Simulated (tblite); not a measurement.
**CH5ClGe (SMILES [H][Ge]([H])([CH3])[Cl]): levels of theory compared**

Wanted: a comparison of 3 runs (GFN2-xTB, IPEA1-xTB, GFN1-xTB) of CH5ClGe. 

The results are computed with tblite 0.8.0.

### 1 The structure to begin with

The species is CH5ClGe (8 atoms), meant as a singlet with charge 0. SMILES: `[H][Ge]([H])([CH3])[Cl]`. The C4–H6 distance was set to 2.393 Å, away from the relaxed value. At this shape the atoms don't form one bonded unit as the SMILES string has it.

Bond lengths: Ge1–C4 1.971 Å, Ge1–Cl8 2.102 Å, Ge1–H2 1.512 Å, Ge1–H3 1.512 Å, C4–H5 1.086 Å, C4–H7 1.088 Å. Angles: C4–Ge1–Cl8 108.5°, Ge1–C4–H5 111.2°, Ge1–C4–H7 110.3°, H2–Ge1–C4 112.8°, H2–Ge1–Cl8 107.3°, H3–Ge1–C4 112.8°, H3–Ge1–Cl8 107.5°, H5–C4–H7 108.4°, H2–Ge1–H3 107.7°.

### 2 Energy and forces at GFN2-xTB (run 1)

Contents of script.py:

```python
import json
import numpy as np
from ase import Atoms
from ase.units import Bohr
from tblite.ase import TBLite
from ase.units import kcal, mol as mol_
from ase.units import Debye

mol = Atoms(["Ge", "H", "H", "C", "H", "H", "H", "Cl"], positions=Bohr * np.array([
    [3.283705, -1.232844, -0.027889],
    [3.327415, -1.362914, 2.825806],
    [5.982877, -1.401086, -0.947486],
    [1.509441, 1.782214, -1.306496],
    [2.356625, 3.505361, -0.582844],
    [-2.834344, 1.690625, -0.054481],
    [1.583708, 1.834446, -3.359967],
    [1.376102, -4.466071, -1.327113],
]))
start = mol.get_positions()

mol.calc = TBLite(method="GFN2-xTB", charge=0, accuracy=0.1, verbosity=0)
print(f"E: {mol.get_potential_energy() / (kcal / mol_):.6f} kcal/mol")
print(f"Dipole: {np.linalg.norm(mol.get_dipole_moment()) / Debye:.4f} D")
print("Charges:", np.round(mol.get_charges(), 4))
print("Forces (eV/angstrom):")
for a, F in zip(mol, mol.get_forces()):
    print(f"{a.symbol:<2} {F[0]:11.6f} {F[1]:11.6f} {F[2]:11.6f}")
json.dump(dict(energy=mol.get_potential_energy(), forces=mol.get_forces().tolist(), dipole=mol.get_dipole_moment().tolist(), charges=mol.get_charges().tolist(),
               symbols=mol.get_chemical_symbols(), start=start.tolist(), final=mol.positions.tolist()), open("results.json", "w"))
```

Launch:

```sh
$ python script.py
```

Standard output:

```text
E: -6933.271985 kcal/mol
Dipole: 2.4718 D
Charges: [ 0.1722 -0.0193  0.0056 -0.093   0.0655 -0.0235  0.07   -0.1775]
Forces (eV/angstrom):
Ge   -0.858979    0.190986    0.113328
H     0.006397    0.021362   -0.036200
H     0.033741    0.064148   -0.071671
C    -0.151837   -0.376160    0.279371
H    -0.601654    0.059730    0.195997
H     2.168351   -0.004735   -0.599628
H    -0.670036   -0.001642    0.118175
Cl    0.074017    0.046310    0.000627
```

Run time: 0.39 s. Hardware: 1 thread of Intel Xeon at 2.50GHz (Skylake/Cascade Lake), shared host.

### 3 Energy and forces at IPEA1-xTB (run 2)

Contents of molecule.xyz:

```xyz
8

Ge     1.737662    -0.652393    -0.014758
H      1.760792    -0.721223     1.495352
H      3.166002    -0.741423    -0.501388
C      0.798762     0.943107    -0.691368
H      1.247072     1.854957    -0.308428
H     -1.499870     0.894640    -0.028830
H      0.838062     0.970747    -1.778018
Cl     0.728202    -2.363343    -0.702278
```

Contents of run.py:

```python
"""IPEA1-xTB energy and gradient with ASE"""
import json
import numpy as np
from ase.io import read
from tblite.ase import TBLite
from ase.units import kJ, mol as mol_
from ase.units import Debye

molecule = read("molecule.xyz")
start = molecule.get_positions()

molecule.calc = TBLite(
    method="IPEA1-xTB",
    charge=0,
    multiplicity=1,
    accuracy=0.1,
    spin_polarization=1.0,
    verbosity=0,
)
print(f"Energy: {molecule.get_potential_energy() / (kJ / mol_):.6f} kJ/mol")
print(f"Dipole: {np.linalg.norm(molecule.get_dipole_moment()) / Debye:.4f} D")
for a, q in zip(molecule, molecule.get_charges()):
    print(f"{a.symbol}{a.index + 1} {q:+.4f}")
print("Forces (eV/angstrom):")
for a, F in zip(molecule, molecule.get_forces()):
    print(f"{a.symbol:<2} {F[0]:11.6f} {F[1]:11.6f} {F[2]:11.6f}")
json.dump(dict(energy=molecule.get_potential_energy(), forces=molecule.get_forces().tolist(), dipole=molecule.get_dipole_moment().tolist(), charges=molecule.get_charges().tolist(),
               symbols=molecule.get_chemical_symbols(), start=start.tolist(), final=molecule.positions.tolist()), open("results.json", "w"))
```

Launch:

```sh
$ python run.py
```

Standard output:

```text
Energy: -30771.600181 kJ/mol
Dipole: 3.7882 D
Ge1 -0.2444
H2 +0.0150
H3 +0.0484
C4 +0.0065
H5 +0.0721
H6 +0.0513
H7 +0.0728
Cl8 -0.0217
Forces (eV/angstrom):
Ge   -0.789579    0.999696    0.534590
H     0.017509   -0.017397   -0.806274
H    -0.680934    0.090414    0.184894
C     0.409908   -1.443446    0.747439
H    -0.649367    0.383734    0.282655
H     2.562847   -0.088870   -0.662531
H    -0.906526    0.090330   -0.224983
Cl    0.036141   -0.014461   -0.055790
```

Run time: 1.5 s. Hardware: 1 thread of Intel Xeon at 2.50GHz (Skylake/Cascade Lake), shared host; peak memory 0.091 GiB.

### 4 Energy and forces at GFN1-xTB (run 3)

Changes to molecule.xyz since step 3:

```diff
@@ -1,3 +1,3 @@
 8
-
+start geometry
 Ge     1.737662    -0.652393    -0.014758
```

Contents of calc.py:

```python
import json
import numpy as np
from tblite.interface import Calculator
from tblite.interface import symbols_to_numbers

symbols = list(map(str, np.loadtxt("molecule.xyz", skiprows=2, usecols=0, dtype=str, ndmin=1)))
numbers = np.array(symbols_to_numbers(symbols))
positions = np.loadtxt("molecule.xyz", skiprows=2, usecols=(1, 2, 3), ndmin=2) / 0.52917721

tb = Calculator("GFN1-xTB", numbers, positions, charge=0, uhf=0)
tb.set("verbosity", 0)
tb.set("accuracy", 0.1)
wfn = tb.singlepoint()

print(f"Total energy: {wfn.get('energy'):.8f} Eh")
eps = np.atleast_2d(wfn.get("orbital-energies")) * 27.211386
occ = np.atleast_2d(wfn.get("orbital-occupations"))
filled = occ.sum(axis=0) if eps.shape[0] == 1 else occ[0]
homo = np.nonzero(filled > 0.5)[0].max()
print("  MO   occupation   energy/eV")
for i in range(max(0, homo - 4), min(eps.shape[1], homo + 5)):
    print(f"{i + 1:4d} {filled[i]:10.4f} {eps[0, i]:12.4f}")
mu = wfn.get("dipole") * 2.541746
print(f"dipole: {np.linalg.norm(mu):.4f} D, components " + " ".join(f"{c:.4f}" for c in mu))
q = wfn.get("charges")
g = wfn.get("gradient")
print("atom     charge      dE/dx        dE/dy        dE/dz   (Eh/bohr)")
for i, s in enumerate(symbols):
    print(f"{s:<2}{i + 1:<3} {q[i]:9.4f} {g[i, 0]:12.7f} {g[i, 1]:12.7f} {g[i, 2]:12.7f}")
print(f"gradient norm {np.linalg.norm(g):.6f} Eh/bohr")
out = {k: np.asarray(wfn.get(k)).tolist() for k in ("energy", "gradient", "charges", "dipole", "orbital-energies", "orbital-occupations")}
out.update(symbols=symbols, positions=(positions * 0.529177210903).tolist())
json.dump(out, open("results.json", "w"))
```

Launch:

```sh
$ python calc.py
```

Standard output:

```text
Total energy: -10.62196796 Eh
  MO   occupation   energy/eV
   6     2.0000     -13.3031
   7     2.0000     -13.2122
   8     2.0000     -12.5773
   9     2.0000     -12.3686
  10     2.0000     -11.9693
  11     0.0000      -9.9543
  12     0.0000      -4.8168
  13     0.0000      -4.5613
  14     0.0000      -4.0868
dipole: 2.7418 D, components 1.7597 2.0850 -0.2710
atom     charge      dE/dx        dE/dy        dE/dz   (Eh/bohr)
Ge1      0.2033    0.0024615   -0.0141024   -0.0123657
H 2     -0.0618    0.0002319   -0.0016232    0.0119531
H 3     -0.0422    0.0107616   -0.0033705   -0.0021365
C 4     -0.0775   -0.0004932    0.0169054   -0.0102227
H 5      0.0465    0.0107456   -0.0033191   -0.0023080
H 6      0.0029   -0.0409373    0.0001984    0.0113643
H 7      0.0489    0.0127079   -0.0014506   -0.0005587
Cl8     -0.1201    0.0045219    0.0067620    0.0042742
gradient norm 0.056665 Eh/bohr
```

It took 0.41 s on 1 thread of Intel Xeon at 2.50GHz (Skylake/Cascade Lake), shared host.

### 5 All runs side by side

```tsv
run	level	spin polarization	energy (Eh)	dipole moment (D)	largest force (eV/Å)	wall time
1	GFN2-xTB	–	-11.048872	2.47	2.250	0.39 s
2	IPEA1-xTB	1	-11.720283	3.79	2.649	1.5 s
3	GFN1-xTB	–	-10.621968	2.74	2.185	0.41 s
```

### 6 Outcome

```
                       quantity         value
            run 3: total energy  -10.62197 Eh
           run 3: dipole moment        2.74 D
             run 3: HOMO energy     -11.97 eV
             run 3: LUMO energy      -9.95 eV
           run 3: HOMO–LUMO gap       2.02 eV
run 3: largest force on an atom    2.185 eV/Å
```

In words: The dipole moment runs from 2.47 D (GFN2-xTB) to 3.79 D (IPEA1-xTB). All runs together took 2.3 s, the longest 1.5 s.
